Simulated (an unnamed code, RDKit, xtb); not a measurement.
# C2H6BrNSi2: which of the isomers drawn lies lowest?, part 2 of 2

A sample of isomers of C2H6BrNSi2 is drawn. Aim: find which of them has the lowest free energy at 298.15 K, then its properties. The sample is small against all isomers, and the most stable one of this formula need not be in it.

xtb, the unnamed code and PySCF; isolated molecules. The steps go on from the part before.

## Step 6: Ranking at PBE-D3(BJ)/def2-SVP

```csv
label,spin,r2SCAN-D4/def2-SVP (kcal/mol),"PBE-D3(BJ)/def2-SVP, relaxed (kcal/mol)",time
c497c,singlet,0.0,0.0,25 s
c821d,singlet,0.4,0.7,30 s
c022b,singlet,18.4,16.3,20 s
```

c497c: Bond lengths: C1–C2 1.229 Å, C2–Si5 1.841 Å, N4–Si5 1.759 Å, Br3–Si6 2.258 Å, N4–Si6 1.740 Å, C1–H7 1.083 Å, Si5–H8 1.501 Å, Si5–H9 1.499 Å, N4–H10 1.027 Å, Si6–H11 1.498 Å, Si6–H12 1.497 Å. Some angles: C1–C2–Si5 179.0°, C2–Si5–N4 112.8°, Si5–N4–Si6 127.0°, Br3–Si6–N4 113.9°, C2–C1–H7 179.7°, C2–Si5–H8 107.8°, C2–Si5–H9 109.3°, N4–Si5–H8 109.2°, N4–Si5–H9 106.6°, Si5–N4–H10 115.3°.

c821d: Bond lengths: C1–C2 1.228 Å, C2–Si5 1.830 Å, Br3–Si5 2.258 Å, N4–Si5 1.734 Å, N4–Si6 1.766 Å, C1–H7 1.083 Å, Si5–H8 1.495 Å, N4–H9 1.026 Å, Si6–H10 1.505 Å, Si6–H11 1.506 Å, Si6–H12 1.499 Å. Some angles: C1–C2–Si5 178.7°, C2–Si5–Br3 106.5°, C2–Si5–N4 109.9°, Br3–Si5–N4 113.2°, Si5–N4–Si6 128.6°, C2–C1–H7 179.8°, C2–Si5–H8 111.8°, Br3–Si5–H8 106.6°, N4–Si5–H8 108.8°, Si5–N4–H9 113.9°.

c022b: Bond lengths: C1–C2 1.226 Å, C2–N4 1.356 Å, N4–Si5 1.794 Å, Br3–Si6 2.243 Å, N4–Si6 1.771 Å, C1–H7 1.079 Å, Si5–H8 1.500 Å, Si5–H9 1.500 Å, Si5–H10 1.500 Å, Si6–H11 1.496 Å, Si6–H12 1.494 Å. Some angles: C1–C2–N4 179.1°, C2–N4–Si5 116.1°, C2–N4–Si6 118.4°, Si5–N4–Si6 124.7°, Br3–Si6–N4 112.1°, C2–C1–H7 179.6°, N4–Si5–H8 105.9°, N4–Si5–H9 110.3°, N4–Si5–H10 108.8°, Br3–Si6–H11 107.8°.

## Step 7: Vibrations and thermal terms

The lowest few in one piece go on as finalists. In this search the thermal terms come from GFN2-xTB at its own nearest minimum. The first, c497c:

Contents of start.xyz:

```xyz
12
c497c
C     -2.164924    -0.878347    -0.147436
C     -1.126937    -0.395091     0.299411
Br     1.852145    -3.825323     0.443468
N      1.870467    -0.466125     0.267901
Si     0.445331     0.310803     0.946485
Si     2.748585    -1.812593     0.935051
H     -3.078819    -1.307838    -0.537784
H      0.468342     1.772178     0.603610
H      0.508957     0.101597     2.429533
H      2.026039    -0.298453    -0.733153
H      4.134592    -1.823382     0.366218
H      2.729435    -1.679821     2.425616
```

The run is started by

```
$ xtb start.xyz --gfn 2 --ohess tight
```

Log (excerpt; [...] marks lines left out):

```text
* xtb version 6.7.1
[...]
          :  # basis functions                  48          :
[...]
          :  # electrons                        34          :
[...]
          :  Hamiltonian                  GFN2-xTB          :
[...]
          :  net charge                          0          :
          :  unpaired electrons                  0          :
[...]
   *** convergence criteria satisfied after 16 iterations ***
[...]
   *** GEOMETRY OPTIMIZATION CONVERGED AFTER 94 ITERATIONS ***
[...]
   *** convergence criteria satisfied after 3 iterations ***
[...]
         ::                     SUMMARY                     ::
         :::::::::::::::::::::::::::::::::::::::::::::::::::::
         :: total energy             -17.829555117206 Eh    ::
         :: gradient norm              0.000141369293 Eh/a0 ::
         :: HOMO-LUMO gap              4.861134136316 eV    ::
         ::.................................................::
         :: SCC energy               -18.074381728049 Eh    ::
         :: -> isotropic ES            0.047952847290 Eh    ::
         :: -> anisotropic ES         -0.006681960831 Eh    ::
         :: -> anisotropic XC         -0.008909736433 Eh    ::
         :: -> dispersion             -0.011029507778 Eh    ::
         :: repulsion energy           0.244826610843 Eh    ::
         :: add. restraining           0.000000000000 Eh    ::
         :: total charge              -0.000000000000 e     ::
         :::::::::::::::::::::::::::::::::::::::::::::::::::::
[...]
        17        2.0000           -0.4003833             -10.8950 (HOMO)
        18                         -0.2217399              -6.0338 (LUMO)
[...]
molecular dipole:
                 x           y           z       tot (Debye)
 q only:       -0.037       0.603       0.376
   full:        0.625       1.622       1.249       5.441
molecular quadrupole (traceless):
[...]
          | TOTAL ENERGY              -17.829555117201 Eh   |
          | TOTAL ENTHALPY            -17.749984087703 Eh   |
          | TOTAL FREE ENERGY         -17.796743872033 Eh   |
          | GRADIENT NORM               0.000141396159 Eh/α |
[...]
```

Hardware: 2 threads of Intel Xeon 6975P-C (Granite Rapids), shared host.

## Step 8: Thermal terms of the finalists

As xtb prints them, at 298.15 K, with its own treatment of low modes:

```csv
label,SMILES,spin,lowest mode (cm⁻¹),zero-point (kcal/mol),G − E (kcal/mol)
c497c,C#C[SiH2]N[SiH2]Br,singlet,20,43.2,20.6
c821d,C#C[Si@@H](Br)N[SiH3],singlet,2,42.7,18.9
c022b,C#CN([SiH3])[SiH2]Br,singlet,23,41.6,19.0
```

## Step 9: Energies at the top level

Each finalist gets a single point at CCSD(T)/def2-SVP + MP2/def2-TZVPP - MP2/def2-SVP.

c497c, CCSD(T)/def2-SVP:

Contents of input.yaml:

```yaml
crystal:
  periodic: [false, false, false]
  atoms:
    - {symbol: C, position_ang: [-2.164924, -0.878347, -0.147436]}
    - {symbol: C, position_ang: [-1.126937, -0.395091, 0.299411]}
    - {symbol: Br, position_ang: [1.852145, -3.825323, 0.443468]}
    - {symbol: "N", position_ang: [1.870467, -0.466125, 0.267901]}
    - {symbol: Si, position_ang: [0.445331, 0.310803, 0.946485]}
    - {symbol: Si, position_ang: [2.748585, -1.812593, 0.935051]}
    - {symbol: H, position_ang: [-3.078819, -1.307838, -0.537784]}
    - {symbol: H, position_ang: [0.468342, 1.772178, 0.603610]}
    - {symbol: H, position_ang: [0.508957, 0.101597, 2.429533]}
    - {symbol: H, position_ang: [2.026039, -0.298453, -0.733153]}
    - {symbol: H, position_ang: [4.134592, -1.823382, 0.366218]}
    - {symbol: H, position_ang: [2.729435, -1.679821, 2.425616]}
basis:
  gaussian:
    orbitals: def2-SVP
correlation:
  method: ccsd_t
  frozen_orbitals: {C: 1, Si: 5, H: 0, Br: 9, "N": 1}
```

The run is started by

```
$ dft run input.yaml --threads 2 --pin off --max-ram 5220MiB --events-out events.jsonl --progress --plain --runs-dir runs
```

Log (excerpt; [...] marks lines left out):

```text
Warning: RAYON_NUM_THREADS=2 ignored (pool sized by the plan → 2); use --threads N
Functional definition: HF
  name "HF"
[...]
1381 factors; integrals over basis functions are off by at most 1.2e-3 eV
[...]
mean field -89346.19973472 eV, -3283.4122792216 hartree, gradient 9.4e-6 eV, S^2 0.000000; 0 other end points of the search recorded, 0 dependent functions left out
22 core orbitals not correlated: weight in the atoms' cores, before any rotation towards them, 1.000 or more for the frozen orbitals, at most 0.000 for the correlated occupied ones
reference -89346.19973472 eV, -3283.4122792216 hartree; 22, 22 occupied and 96, 96 virtual orbitals, 1381 factors
second order -22.83410782 eV of doubles, -0.00000000 eV of singles
cycle   1  -23.36347955 eV  change   -5.3e-1 eV  update   1.2e-1
[...]
cycle   9  -24.19199877 eV  change   -2.1e-5 eV  update   1.7e-5
perturbative correction -0.78275275 eV, -0.0287656330 hartree
Total energy: -89371.17448624 eV, -3284.3300844116 hartree
```

It took 12 s on 2 threads of Intel Xeon 6975P-C (Granite Rapids), shared host; peak memory 0.97 GiB.

## Step 10: c497c at MP2/def2-TZVPP

Edit input.yaml of step 9 so:

```diff
@@ -6,3 +6,3 @@
     - {symbol: Br, position_ang: [1.852145, -3.825323, 0.443468]}
-    - {symbol: "N", position_ang: [1.870467, -0.466125, 0.267901]}
+    - {symbol: N, position_ang: [1.870467, -0.466125, 0.267901]}
     - {symbol: Si, position_ang: [0.445331, 0.310803, 0.946485]}
@@ -17,5 +17,5 @@
   gaussian:
-    orbitals: def2-SVP
+    orbitals: def2-TZVPP
 correlation:
-  method: ccsd_t
+  method: mp2
   frozen_orbitals: {C: 1, Si: 5, H: 0, Br: 9, "N": 1}
```

The run is started by

```
$ dft run input.yaml --threads 2 --pin off --max-ram 5220MiB --events-out events.jsonl --progress --plain --runs-dir runs
```

Log:

```text
Warning: RAYON_NUM_THREADS=2 ignored (pool sized by the plan → 2); use --threads N
[... 2 set-up lines as earlier in the session ...]
  exchange = exact_x
  correlation = 0
1853 factors; integrals over basis functions are off by at most 1.2e-3 eV
mean field evaluation 1: about -89359.8740 eV, gradient 4.1e1 eV
mean field evaluation 2: about -89360.2693 eV, gradient 4.2e1 eV
mean field evaluation 4: about -89364.6591 eV, gradient 4.8e0 eV
mean field evaluation 8: about -89364.7419 eV, gradient 3.0e-1 eV
mean field -89364.74224248 eV, -3284.0937038134 hartree, gradient 9.2e-6 eV, S^2 0.000000; 0 other end points of the search recorded, 0 dependent functions left out
22 core orbitals not correlated: weight in the atoms' cores, before any rotation towards them, 1.000 or more for the frozen orbitals, at most 0.000 for the correlated occupied ones
reference -89364.74224248 eV, -3284.0937038134 hartree; 22, 22 occupied and 265, 265 virtual orbitals, 1853 factors
second order -27.95457105 eV of doubles, -0.00000000 eV of singles
Total energy: -89392.69681353 eV, -3285.1210153511 hartree
```

It took 9.6 s on 2 threads of Intel Xeon 6975P-C (Granite Rapids), shared host; peak memory 0.97 GiB.

## Step 11: c821d at CCSD(T)/def2-SVP

Contents of input.yaml:

```yaml
crystal:
  periodic: [false, false, false]
  atoms:
    - {symbol: C, position_ang: [-0.268658, -1.751718, -3.480358]}
    - {symbol: C, position_ang: [-0.564079, -1.219956, -2.413079]}
    - {symbol: Br, position_ang: [-3.259926, -0.363903, -0.738870]}
    - {symbol: "N", position_ang: [-0.269163, -1.223425, 0.489194]}
    - {symbol: Si, position_ang: [-1.004258, -0.390834, -0.841896]}
    - {symbol: Si, position_ang: [-0.154802, -2.962419, 0.772599]}
    - {symbol: H, position_ang: [-0.009794, -2.223062, -4.419982]}
    - {symbol: H, position_ang: [-0.559832, 1.036770, -0.823510]}
    - {symbol: H, position_ang: [-0.077612, -0.624691, 1.300419]}
    - {symbol: H, position_ang: [1.245492, -3.327698, 1.186599]}
    - {symbol: H, position_ang: [-1.090124, -3.419995, 1.861202]}
    - {symbol: H, position_ang: [-0.507135, -3.639552, -0.516943]}
basis:
  gaussian: {orbitals: def2-SVP}
correlation: {method: ccsd_t, frozen_orbitals: {C: 1, Si: 5, H: 0, Br: 9, "N": 1}}
```

The run is started by

```
$ dft run input.yaml --threads 2 --pin off --max-ram 5220MiB --events-out events.jsonl --progress --plain --runs-dir runs
```

Log (excerpt; [...] marks lines left out):

```text
Warning: RAYON_NUM_THREADS=2 ignored (pool sized by the plan → 2); use --threads N
[... 2 set-up lines as earlier in the session ...]
[...]
1380 factors; integrals over basis functions are off by at most 1.2e-3 eV
[...]
mean field -89346.13067428 eV, -3283.4097412972 hartree, gradient 8.6e-6 eV, S^2 0.000000; 0 other end points of the search recorded, 0 dependent functions left out
22 core orbitals not correlated: weight in the atoms' cores, before any rotation towards them, 1.000 or more for the frozen orbitals, at most 0.000 for the correlated occupied ones
reference -89346.13067428 eV, -3283.4097412972 hartree; 22, 22 occupied and 96, 96 virtual orbitals, 1380 factors
second order -22.88722232 eV of doubles, -0.00000000 eV of singles
cycle   1  -23.38958492 eV  change   -5.0e-1 eV  update   1.2e-1
[...]
cycle   9  -24.22529354 eV  change   -1.9e-5 eV  update   1.8e-5
perturbative correction -0.78872470 eV, -0.0289850980 hartree
Total energy: -89371.14469252 eV, -3284.3289895124 hartree
```

Run time: 14 s. Hardware: 2 threads of Intel Xeon 6975P-C (Granite Rapids), shared host; peak memory 0.97 GiB.

## Step 12: Putting it together

Energies in kcal/mol from c821d; G adds the thermal terms to the CCSD(T)/def2-SVP + MP2/def2-TZVPP - MP2/def2-SVP energy. The columns left of the relaxed level are at the tight-binding geometries.

```csv
label,SMILES,spin,GFN2-xTB,HF/STO-3G,r2SCAN-D4/def2-SVP,PBE-D3(BJ)/def2-SVP,HF/def2-SVP,MP2/def2-SVP,CCSD(T)/def2-SVP + MP2/def2-TZVPP - MP2/def2-SVP,G,share at equilibrium,T1
c821d,C#C[Si@@H](Br)N[SiH3],singlet,0.0,0.0,0.0,0.0,0.0,0.0,0.0,0.0,86.1 %,0.011
c497c,C#C[SiH2]N[SiH2]Br,singlet,-3.1,-1.0,-0.4,-0.7,-1.6,-0.4,-0.6,1.1,13.9 %,0.011
c022b,C#CN([SiH3])[SiH2]Br,singlet,-10.8,10.8,17.9,15.7,19.3,19.1,23.0,23.2,< 0.1 %,0.011
```

Lowest found: c821d, `C#C[Si@@H](Br)N[SiH3]`, a singlet. Bond lengths: C1–C2 1.228 Å, C2–Si5 1.830 Å, Br3–Si5 2.258 Å, N4–Si5 1.734 Å, N4–Si6 1.766 Å, C1–H7 1.083 Å, Si5–H8 1.495 Å, N4–H9 1.026 Å, Si6–H10 1.505 Å, Si6–H11 1.506 Å, Si6–H12 1.499 Å. Some angles: C1–C2–Si5 178.7°, C2–Si5–Br3 106.5°, C2–Si5–N4 109.9°, Br3–Si5–N4 113.2°, Si5–N4–Si6 128.6°, C2–C1–H7 179.8°, C2–Si5–H8 111.8°, Br3–Si5–H8 106.6°, N4–Si5–H8 108.8°, Si5–N4–H9 113.9°.

```xyz
12

C    -0.2687   -1.7517   -3.4804
C    -0.5641   -1.2200   -2.4131
Br   -3.2599   -0.3639   -0.7389
N    -0.2692   -1.2234    0.4892
Si   -1.0043   -0.3908   -0.8419
Si   -0.1548   -2.9624    0.7726
H    -0.0098   -2.2231   -4.4200
H    -0.5598    1.0368   -0.8235
H    -0.0776   -0.6247    1.3004
H     1.2455   -3.3277    1.1866
H    -1.0901   -3.4200    1.8612
H    -0.5071   -3.6396   -0.5169
```

## Step 13: What came out

The summary covers parts 1 to 2.

| quantity | value |
| --- | --- |
| lowest structure found | C#C[Si@@H](Br)N[SiH3], singlet |
| next finalist | C#C[SiH2]N[SiH2]Br, singlet, 1.1 kcal/mol higher in G |
| share at equilibrium, among the finalists | 86.1 % |
| funnel | 11 starts, 9 minima at GFN2-xTB, 8 screening runs, 3 relaxed, 3 ranked |

What this shows: The lowest structure found is `C#C[Si@@H](Br)N[SiH3]`. Its margin of 1.1 kcal/mol is inside the likely error of CCSD(T)/def2-SVP + MP2/def2-TZVPP - MP2/def2-SVP with harmonic terms (about 1.5 kcal/mol), so the order of the first two is not settled. The thermal terms turn the order: in electronic energy alone `C#C[SiH2]N[SiH2]Br` is lowest. They come from GFN2-xTB, so the order rests on a rough term. With modes this soft, harmonic terms can't settle so small a difference. GFN2-xTB favours the singlet C#CN([SiH3])[SiH2]Br (c022c, not a finalist); HF/STO-3G, r2SCAN-D4/def2-SVP, PBE-D3(BJ)/def2-SVP, HF/def2-SVP and MP2/def2-SVP favour the singlet C#C[SiH2]N[SiH2]Br. 3 minima inside the window were never screened. The search is not exhaustive (a finite list of starts, one conformer a finalist), so a lower isomer can't be ruled out. Only 3 drawn patterns were tried, so whole families of isomers are missing, and the result ranks this sample alone.
